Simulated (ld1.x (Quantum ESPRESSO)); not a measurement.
# A PAW potential for iodine, from input to tests

Aim: build the potential from the settings below, then test how well it stands in for the atom: other configurations, scattering, ghost states and the plane-wave cutoff that it needs.

The numbers are computed with ld1.x (Quantum ESPRESSO) 7.5 (PBE, scalar-relativistic, spin-unpolarised reference atom).

**1. Starting point**

The settings as typed:

- element: iodine (I, Z = 53)
- type: PAW
- frozen core: [Ar] 3d10
- valence charge: 25
- reference configuration: 4s2 4p6 4d10 5s1 5p6
- partial waves: 4s (bound): rcut 0.95, rcutus 1.15 bohr; 5s (bound): rcut 0.95, rcutus 1.15 bohr; 4p (bound): rcut 1.20, rcutus 1.60 bohr; 5p (bound): rcut 1.20, rcutus 1.60 bohr; 4d (bound): rcut 1.05, rcutus 1.45 bohr; 4d channel at -3.25 Ry: rcut 1.05, rcutus 1.45 bohr
- local potential: all-electron potential smoothed inside 0.80 bohr (lloc = -2)
- core correction: a·sin(br)/r model core, default radius (core density twice the valence density)
- augmentation charge: BESSEL, radius 0.85 bohr

An earlier all-electron run gives the scale for the radii.

All-electron outer shells of the reference configuration (PBE, scalar-relativistic, ld1.x):

| shell | level (eV) | outermost node (bohr) | outermost maximum (bohr) |
| --- | --- | --- | --- |
| 3p | -860.75 | 0.13 | 0.28 |
| 3d | -607.37 | – | 0.23 |
| 4s | -181.97 | 0.37 | 0.68 |
| 4p | -128.93 | 0.37 | 0.72 |
| 4d | -51.59 | 0.35 | 0.78 |
| 5s | -18.13 | 0.88 | 1.70 |
| 5p | -7.62 | 0.96 | 2.02 |

**2. The generation run**

The input, I.in:

```
 &input
   title='I', zed=53., rel=1, dft='PBE', iswitch=3,
   config='[Kr] 4d10 5s1 5p6',
   nld=3, rlderiv=1.75, eminld=-15.0, emaxld=5.0, deld=0.04
 /
 &inputp
   pseudotype=3, lpaw=.true., tm=.true., lloc=-2, rcloc=0.80,
   nlcc=.true.,
   which_augfun='BESSEL', rmatch_augfun=0.85,
   file_pseudopw='I.UPF', file_wfcaegen='ae.wfc', file_wfcncgen='nc.wfc', file_beta='beta', file_chi='chi', file_wfcusgen='us.wfc'
 /
6
4S  1  0   2.00   0.00  0.95  1.15  0.0
5S  2  0   1.00   0.00  0.95  1.15  0.0
4P  2  1   6.00   0.00  1.20  1.60  0.0
5P  3  1   6.00   0.00  1.20  1.60  0.0
4D  3  2  10.00   0.00  1.05  1.45  0.0
4D  3  2   0.00  -3.25  1.05  1.45  0.0
 &test
   configts(1)='4s2 4p6 4d10 5s1 5p6'
 /
```

Command:

```console
ld1.x < I.in > I.out
```

What the program wrote to I.out (without the banner and most projector matrices):

```text
     Program LD1 v.7.5
     --------------------------- All-electron run ----------------------------

     I
     scalar relativistic calculation

     atomic number is 53.00
     dft =PBE   lsd =0 sic =0 latt =0  beta=0.20 tr2=1.0E-14
     Exchange-correlation= PBE
                           (   1   4   3   4   0   0   0)
     mesh =1247 r(mesh) =  99.95380 a.u. xmin = -7.00 dx = 0.01250
     1 Ry =  13.60569312 eV, c = 137.03599908

     n l     nl                  e(Ry)          e(Ha)          e(eV)
     1 0     1S 1( 2.00)     -2424.4611     -1212.2306    -32986.4742
     2 0     2S 1( 2.00)      -374.6708      -187.3354     -5097.6565
     2 1     2P 1( 6.00)      -336.2808      -168.1404     -4575.3336
     3 0     3S 1( 2.00)       -75.7028       -37.8514     -1029.9884
     3 1     3P 1( 6.00)       -63.2639       -31.6320      -860.7496
     4 0     4S 1( 2.00)       -13.3745        -6.6872      -181.9692
     4 1     4P 1( 6.00)        -9.4763        -4.7382      -128.9317
     3 2     3D 1(10.00)       -44.6406       -22.3203      -607.3664
     4 2     4D 1(10.00)        -3.7916        -1.8958       -51.5869
     5 0     5S 1( 1.00)        -1.3322        -0.6661       -18.1258
     5 1     5P 1( 6.00)        -0.5600        -0.2800        -7.6188

     final scf error:  4.1E-15 reached in  25 iterations

     Etot =  -14232.034993 Ry,   -7116.017496 Ha, -193636.700626 eV

     Ekin =   14938.996486 Ry,    7469.498243 Ha,  203255.401753 eV
     Encl =  -34432.121749 Ry,  -17216.060875 Ha, -468472.882093 eV
     Eh   =    5623.006325 Ry,    2811.503162 Ha,   76504.898482 eV
     Exc  =    -361.916054 Ry,    -180.958027 Ha,   -4924.118768 eV

     normalization and overlap integrals

     s(1S/1S) =  1.000000  <r> =   0.0272  <r2> =    0.0010  r(max) =   0.0175
     s(2S/2S) =  1.000000  <r> =   0.1172  <r2> =    0.0162  r(max) =   0.0995
     s(2P/2P) =  1.000000  <r> =   0.1025  <r2> =    0.0128  r(max) =   0.0794
     s(3S/3S) =  1.000000  <r> =   0.3141  <r2> =    0.1127  r(max) =   0.2843
     s(3P/3P) =  1.000000  <r> =   0.3121  <r2> =    0.1130  r(max) =   0.2807
     s(4S/4S) =  1.000000  <r> =   0.7398  <r2> =    0.6183  r(max) =   0.6820
     s(4P/4P) =  1.000000  <r> =   0.7917  <r2> =    0.7141  r(max) =   0.7169
     s(3D/3D) =  1.000000  <r> =   0.2886  <r2> =    0.0986  r(max) =   0.2327
     s(4D/4D) =  1.000000  <r> =   0.9197  <r2> =    0.9902  r(max) =   0.7825
     s(5S/5S) =  1.000000  <r> =   1.9505  <r2> =    4.3109  r(max) =   1.6984
     s(5P/5P) =  1.000000  <r> =   2.4353  <r2> =    6.8464  r(max) =   2.0233

     ------------------------ End of All-electron run ------------------------

     --------------------- Generating PAW atomic setup --------------------

      Generating local potential from pseudized AE potential:
      Matching radius rcloc =   0.8000
      Enforcing V''(0)=0 (lloc=-2)

      Local pseudo, rcloc= 0.802 Estimated cut-off energy=    47.94 Ry

      Computing core charge for nlcc:

       r > 0.48 : true rho core
       r < 0.48 : rho core = a sin(br)/r    a=  77.25  b=   5.61

      Integrated core pseudo-charge :   8.46
      Wfc-us  4S rcutus= 1.138  Estimated cut-off energy=    42.31 Ry
      Wfc-us  5S rcutus= 1.138  Estimated cut-off energy=    84.63 Ry
      Wfc-us  4P rcutus= 1.616  Estimated cut-off energy=    34.58 Ry
      Wfc-us  5P rcutus= 1.616  Estimated cut-off energy=    26.89 Ry
      Wfc-us  4D rcutus= 1.462  Estimated cut-off energy=    56.57 Ry
      Wfc-us  4D rcutus= 1.462  Estimated cut-off energy=    62.87 Ry

     Required augmentation: BESSEL   radius:    0.850000
     Suggested rho cutoff for augmentation: 136.13 Ry

     Estimated PAW energy = -902.204703 Ryd

     The PAW screened D coefficients
    34.93684    15.78153     0.00000     0.00000     0.00000     0.00000
    15.78153     7.10861     0.00000     0.00000     0.00000     0.00000
     0.00000     0.00000    -4.50873    -1.60099     0.00000     0.00000
     0.00000     0.00000    -1.60099     0.45786     0.00000     0.00000
     0.00000     0.00000     0.00000     0.00000    -1.65624    -0.83479
     0.00000     0.00000     0.00000     0.00000    -0.83479    -0.41864

     The PAW descreened D coefficients (US)
     4.95738     1.22353     0.00000     0.00000     0.00000     0.00000
     1.22353    -0.18964     0.00000     0.00000     0.00000     0.00000
     0.00000     0.00000    24.32842     8.97708     0.00000     0.00000
     0.00000     0.00000     8.97708     1.32099     0.00000     0.00000
     0.00000     0.00000     0.00000     0.00000    17.01627     9.33847
     0.00000     0.00000     0.00000     0.00000     9.33847     5.12498

     ------------------- End of pseudopotential generation -------------------

     [... the all-electron block is printed once more ...]


     Computing logarithmic derivative in   1.75238
     Computing logarithmic derivative in   1.75238
     Computing the partial wave expansion
     R is outside the sphere for l=    0 j= 0.00
     R is outside the sphere for l=    0 j= 0.00
     R is outside the sphere for l=    1 j= 0.00
     R is outside the sphere for l=    1 j= 0.00
     R is outside the sphere for l=    2 j= 0.00
     R is outside the sphere for l=    2 j= 0.00

     ---------------------- Testing the pseudopotential ----------------------

     I
     scalar relativistic calculation

     atomic number is 53.00   valence charge is 25.00
     dft = SLA  PW   PBX  PBC   lsd =0 sic =0 latt =0  beta=0.20 tr2=1.0E-14
     mesh =1247 r(mesh) =  99.95380 xmin = -7.00 dx = 0.01250

     n l     nl             e AE (Ry)        e PS (Ry)    De AE-PS (Ry)
     1 0     4S   1( 2.00)      -13.37449      -13.37402       -0.00048
     2 1     4P   1( 6.00)       -9.47631       -9.47585       -0.00046
     3 2     4D   1(10.00)       -3.79157       -3.79120       -0.00037
     2 0     5S   1( 1.00)       -1.33222       -1.33212       -0.00010
     3 1     5P   1( 6.00)       -0.55997       -0.55993       -0.00004

     eps = 4.0E-15  iter =  9

     Etot =  -14232.034993 Ry,   -7116.017496 Ha, -193636.700626 eV
     Etotps =  -902.204672 Ry,    -451.102336 Ha,  -12275.119899 eV

     Ekin =     761.184093 Ry,     380.592046 Ha,   10356.437175 eV
     Encl =   -1784.906102 Ry,    -892.453051 Ha,  -24284.884681 eV
     Ehrt =     483.434785 Ry,     241.717393 Ha,    6577.465333 eV
     Ecxc =    -361.917447 Ry,    -180.958724 Ha,   -4924.137726 eV
     (Ecc =     -32.393082 Ry,     -16.196541 Ha,    -440.730331 eV)

     ---------------------- End of pseudopotential test ----------------------
```

Wall time 3.1 s (1 thread of Intel Xeon Platinum 8488C, shared host). (Generation and the later configuration tests together.)

Partial waves on a coarse radial grid (AE all-electron, PS pseudo):

```
r (bohr)    5s AE    5s PS
   0.080  -0.1889  -0.2493
   0.160   0.1209  -0.4709
   0.240   0.2796  -0.6415
   0.320   0.1224  -0.7455
   0.400  -0.1340  -0.7770
   0.480  -0.3333  -0.7394
   0.560  -0.4213  -0.6440
   0.640  -0.4032  -0.5065
   0.720  -0.3072  -0.3437
   0.800  -0.1649  -0.1709
   0.880  -0.0030   0.0005
   0.960   0.1598   0.1631
   1.040   0.3114   0.3124
   1.120   0.4450   0.4450
   1.200   0.5574   0.5574
   1.280   0.6482   0.6482
   1.360   0.7183   0.7183
   1.440   0.7695   0.7695
   1.520   0.8039   0.8039
   1.600   0.8238   0.8238
   1.680   0.8315   0.8315
   1.760   0.8289   0.8289
   1.840   0.8178   0.8178
   1.920   0.8000   0.8000
   2.000   0.7769   0.7769
   2.080   0.7496   0.7496
```

(Part 1 of 2 ends here.)
